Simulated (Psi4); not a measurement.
# CH6B2O (SMILES BB(C)O): M06-L/6-31G(d) (spherical functions, ints tolerance 1e-10, sweep point 5)

What is the vertical ionisation energy of CH6B2O at M06-L/6-31G* (spherical functions, ints tolerance 1e-10, sweep point 5)? 

The results are computed with Psi4 1.11.

4 further runs of the same task are left out: 4 set aside as unsound or not needed. Runs told in other sessions of the task aren't counted.

## (1) The molecule

CH6B2O: 10 atoms, total charge 0, spin state singlet. SMILES: `BB(C)O`. Geometry: relaxed at PBE0-D4/def2-TZVP. This is one conformer, not always the lowest.

Bond lengths: B1–B2 1.681 Å, B2–C3 1.575 Å, B2–O4 1.367 Å, B1–H5 1.201 Å, B1–H6 1.200 Å, C3–H7 1.093 Å, C3–H8 1.094 Å, C3–H9 1.097 Å, O4–H10 0.959 Å. Some angles: B1–B2–C3 118.7°, B1–B2–O4 125.5°, C3–B2–O4 115.8°, B2–B1–H5 121.9°, B2–B1–H6 122.5°, B2–C3–H7 113.8°, B2–C3–H8 111.5°, B2–C3–H9 108.5°, B2–O4–H10 114.4°, H5–B1–H6 115.4°.

## (2) A single-point energy at M06-L/6-31G(d) (spherical functions, ints tolerance 1e-10, sweep point 5)

The input, calc.dat:

```
memory 1.6 GB

molecule geom {
  0 1
  B     -2.18716902     1.56242556    -1.17559862
  B      0.54688674     0.08673843    -0.51211578
  C      0.71299367    -1.57735440     1.95057531
  O      2.70722165     0.22260974    -1.92355222
  H     -3.79910540     0.58978352    -2.44190410
  H     -2.72196151     3.58840094    -0.30651358
  H     -1.03273533    -2.59081452     2.39220430
  H      2.26842724    -2.93379981     1.84380578
  H      1.08224615    -0.32975721     3.56534628
  H      2.58004308     1.28463582    -3.38695613
  units au
  symmetry c1
}

set globals {
  basis                6-31G*
  puream               true
  scf_type             direct
  dft_radial_points    99
  dft_spherical_points 590
  ints_tolerance       1e-10
  maxiter              60
}

energy("m06-l")
print_variables()
```

Run with:

```bash
$ psi4 -n 1 calc.dat calc.out
```

calc.out, shortened:

```text
[...]
  Running in c1 symmetry.
[...]
  Nuclear repulsion =   97.142584370035763
[...]
  Multiplicity = 1
[...]
  Nalpha       = 15
  Nbeta        = 15
[...]
    Number of basis functions: 68
[...]
   @DF-RKS iter   1:  -166.31727424253350   -5.15498e-01   1.17210e-02 DIIS/ADIIS
[...]
   @RKS iter  12:  -166.62260914889023   -1.85756e-09   9.44095e-07 DIIS
[...]
    Orbital Energies [Eh]
    ---------------------
    Doubly Occupied:
       1A    -18.994012     2A    -10.021173     3A     -6.635952
       4A     -6.635095     5A     -0.998540     6A     -0.656791
       7A     -0.512709     8A     -0.473488     9A     -0.371681
      10A     -0.364712    11A     -0.348770    12A     -0.329831
      13A     -0.318400    14A     -0.300346    15A     -0.232330
[...]
  @RKS Final Energy:  -166.62260914889023
   => Energetics <=
    Nuclear Repulsion Energy =             97.1425843700357632
    One-Electron Energy =                -417.1962551122786635
    Two-Electron Energy =                 177.8558248179614338
    DFT Exchange-Correlation Energy =     -24.4247632246087640
    Empirical Dispersion Energy =           0.0000000000000000
    VV10 Nonlocal Energy =                  0.0000000000000000
    Total Energy =                       -166.6226091488902341
[...]
 Multipole Moments:
 ------------------------------------------------------------------------------------
     Multipole            Electronic (a.u.)      Nuclear  (a.u.)        Total (a.u.)
 ------------------------------------------------------------------------------------
 L = 1.  Multiply by 2.5417464519 to convert [e a0] to [Debye]
 Dipole X            :          1.1170216           -1.1006467            0.0163748
 Dipole Y            :          1.3705953           -1.1100459            0.2605495
 Dipole Z            :         -2.8498225            2.5257598           -0.3240627
 Magnitude           :                                                    0.4161379
[...]
```

Run time: 20 s. Hardware: 1 thread of AMD EPYC 9R45 (Zen 5), shared host; peak memory 1.1 GiB.

## (3) The doublet cation, same level

The input, job.inp:

```
memory 1600 MB

molecule m {
  1 2
  B     -2.18716902     1.56242556    -1.17559862
  B      0.54688674     0.08673843    -0.51211578
  C      0.71299367    -1.57735440     1.95057531
  O      2.70722165     0.22260974    -1.92355222
  H     -3.79910540     0.58978352    -2.44190410
  H     -2.72196151     3.58840094    -0.30651358
  H     -1.03273533    -2.59081452     2.39220430
  H      2.26842724    -2.93379981     1.84380578
  H      1.08224615    -0.32975721     3.56534628
  H      2.58004308     1.28463582    -3.38695613
  units au
  symmetry c1
}

set reference uks
set puream true
set scf_type direct
set dft_radial_points 99
set dft_spherical_points 590
set ints_tolerance 1e-10
set maxiter 100

e, wfn = energy("m06-l/6-31G*", return_wfn=True)
```

Run with:

```bash
$ psi4 -n 1 job.inp job.out
```

job.out, shortened:

```text
[...]
  Running in c1 symmetry.
[...]
  Nuclear repulsion =   97.142584370035763
[...]
  Multiplicity = 2
[...]
  Nalpha       = 15
  Nbeta        = 14
[...]
    Number of basis functions: 68
[...]
   @DF-UKS iter   1:  -166.05624633121815   -2.54470e-01   9.98304e-03 ADIIS/DIIS
[...]
   @UKS iter  12:  -166.26646880461442   -7.30721e-08   9.82663e-07 DIIS
[...]
   @S^2 Observed:                7.530447538E-01
[...]
    Orbital Energies [Eh]
    ---------------------
    Alpha Occupied:
       1A    -19.267896     2A    -10.273872     3A     -6.941293
       4A     -6.929203     5A     -1.264251     6A     -0.908384
       7A     -0.771803     8A     -0.750112     9A     -0.634752
      10A     -0.609791    11A     -0.604321    12A     -0.576202
      13A     -0.563138    14A     -0.549980    15A     -0.523564
    Alpha Virtual:
      16A     -0.322879    17A     -0.262691    18A     -0.122171
      19A     -0.062669    20A     -0.048438    21A     -0.046759
      22A     -0.034850    23A     -0.011964    24A      0.015184
      25A      0.046410    26A      0.084640    27A      0.208592
[...]
  @UKS Final Energy:  -166.26646880461442
   => Energetics <=
    Nuclear Repulsion Energy =             97.1425843700357632
    One-Electron Energy =                -409.4517745256642911
    Two-Electron Energy =                 170.0929853417746358
    DFT Exchange-Correlation Energy =     -24.0502639907605378
    Empirical Dispersion Energy =           0.0000000000000000
    VV10 Nonlocal Energy =                  0.0000000000000000
    Total Energy =                       -166.2664688046144192
  UHF NO Occupations:
  HONO-2 :   13  A 1.9997260
  HONO-1 :   14  A 1.9991243
[...]
 Multipole Moments:
 ------------------------------------------------------------------------------------
     Multipole            Electronic (a.u.)      Nuclear  (a.u.)        Total (a.u.)
 ------------------------------------------------------------------------------------
 L = 1.  Multiply by 2.5417464519 to convert [e a0] to [Debye]
 Dipole X            :          0.3716231           -1.1006467           -0.7290236
 Dipole Y            :          1.5948298           -1.1100459            0.4847840
 Dipole Z            :         -2.7565588            2.5257598           -0.2307990
 Magnitude           :                                                    0.9054055
[...]
```

Run time: 35 s. Hardware: 1 thread of AMD EPYC 9R45 (Zen 5), shared host; peak memory 1.1 GiB.

## (4) Summary of results

At M06-L/6-31G* (spherical functions, ints tolerance 1e-10, sweep point 5):

| quantity | value |
| --- | --- |
| singlet CH6B2O: total energy | -166.62261 Eh |
| singlet CH6B2O: dipole moment | 1.06 D |
| singlet CH6B2O: HOMO energy | -6.32 eV |
| singlet CH6B2O: LUMO energy | -1.91 eV |
| singlet CH6B2O: HOMO–LUMO gap | 4.42 eV |
| doublet cation: total energy | -166.26647 Eh |
| doublet cation: HOMO energy (highest over α and β) | -14.25 eV |
| doublet cation: LUMO energy (lowest over α and β) | -12.92 eV |
| doublet cation: ⟨S²⟩ | 0.753 |
| vertical ionisation energy (to the doublet cation) | 9.691 eV |

**Reading.** Removing an electron at fixed nuclei costs 9.69 eV (935 kJ/mol). The negative HOMO energy of the first species, 6.32 eV, lies 3.37 eV below that difference.
